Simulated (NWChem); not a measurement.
```
                      SMILES         formula  geometry optimised at
-  -------------------------  --------------  ---------------------
A  [NH]=[Ta]([OH])([OH])[Cl]       TaNH3O2Cl    PBE-D3(BJ)/def2-SVP
B                C(O)(C)(C)C          C4H10O          PBE0/def2-SVP
C  [NH2][Ta]([NH2])(=[O])[F]        TaN2H4OF          PBE0/def2-SVP
D                 [CH3][SnH]  CH4Sn, singlet    PBE-D3(BJ)/def2-SVP
```

Problem. Rank by dipole moment, lowest first, as NWChem gives it at PBE/def2-SVP; def2 core potentials past Kr. Flexible species stand in one conformer each, which need not be the lowest.

Solution. D (0.56 D), B (1.37 D), A (3.21 D), C (4.24 D)
